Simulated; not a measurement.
# SbS5: the cost of one run

Program: an electronic-structure code. Level of theory: DFT PBE, scalar-relativistic, plane waves, PAW. These are calculated values, not measurements.

**1. The structure to begin with**

The structure is cubic, space group F-43m (No. 216). The conventional cell has a = 8.215 Å, b = 8.215 Å, c = 8.215 Å, α = 90.00°, β = 90.00°, γ = 90.00°. Sb (site symmetry -43m) has 16 S at 3.41 to 3.56 Å in its first shell of neighbours. S (site symmetry 3m) has 9 S at 2.89 to 3.40 Å and 3 Sb at 3.41 Å in its first shell of neighbours. S (site symmetry -43m) is surrounded by 12 S at 3.40 Å and 4 Sb at 3.56 Å.

As a file:

```cif
data_structure
_symmetry_space_group_name_H-M 'P 1'
_symmetry_Int_Tables_number 1
_cell_length_a 5.8091
_cell_length_b 5.8091
_cell_length_c 5.8091
_cell_angle_alpha 60.000
_cell_angle_beta 60.000
_cell_angle_gamma 60.000
_cell_volume 138.62
loop_
_atom_site_label
_atom_site_type_symbol
_atom_site_fract_x
_atom_site_fract_y
_atom_site_fract_z
_atom_site_occupancy
Sb1 Sb 0.00000 0.00000 0.00000 1
S1 S 0.37580 0.87259 0.37580 1
S2 S 0.37580 0.37580 0.37580 1
S3 S 0.75000 0.75000 0.75000 1
S4 S 0.87259 0.37580 0.37580 1
S5 S 0.37580 0.37580 0.87259 1
```

The cell is invented: species swapped into a database cell of LuCu5 (F-43m, No. 216), with Sb on the Lu sites and S on the Cu sites. The dimensions are guesses.

**2. A first look at the guess**

Input file input.yaml:

```yaml
crystal:
  lattice:
    - [0.0, 4.10766522, 4.10766522]
    - [4.10766522, 0.0, 4.10766522]
    - [4.10766522, 4.10766522, 0.0]
  atoms:
    - { symbol: Sb, position: [0.0, 0.0, 0.0] }
    - { symbol: S, position: [0.3758018, 0.87259459, 0.3758018] }
    - { symbol: S, position: [0.3758018, 0.3758018, 0.3758018] }
    - { symbol: S, position: [0.75, 0.75, 0.75] }
    - { symbol: S, position: [0.87259459, 0.3758018, 0.3758018] }
    - { symbol: S, position: [0.3758018, 0.3758018, 0.87259459] }
basis:
  ecutwfc: 420
kpoints:
  mp_grid: { grid: [4, 4, 4] }
hamiltonian:
  xc: pbe
scf:
  occupations: { method: gaussian, width: 0.1 }
  lower_state_search: "off"
output:
  forces: true
  stress: true
  eigenvalues: true
```

The run is started by

```bash
$ dft run input.yaml --threads 1 --pin off --max-ram 2560MiB --backend cpu --events-out ev --progress --plain --runs-dir out
```

What time and memory should one allow on 1 thread of AMD EPYC (Zen 3), shared host?

About 6.8 s, with a peak of 0.35 GiB.
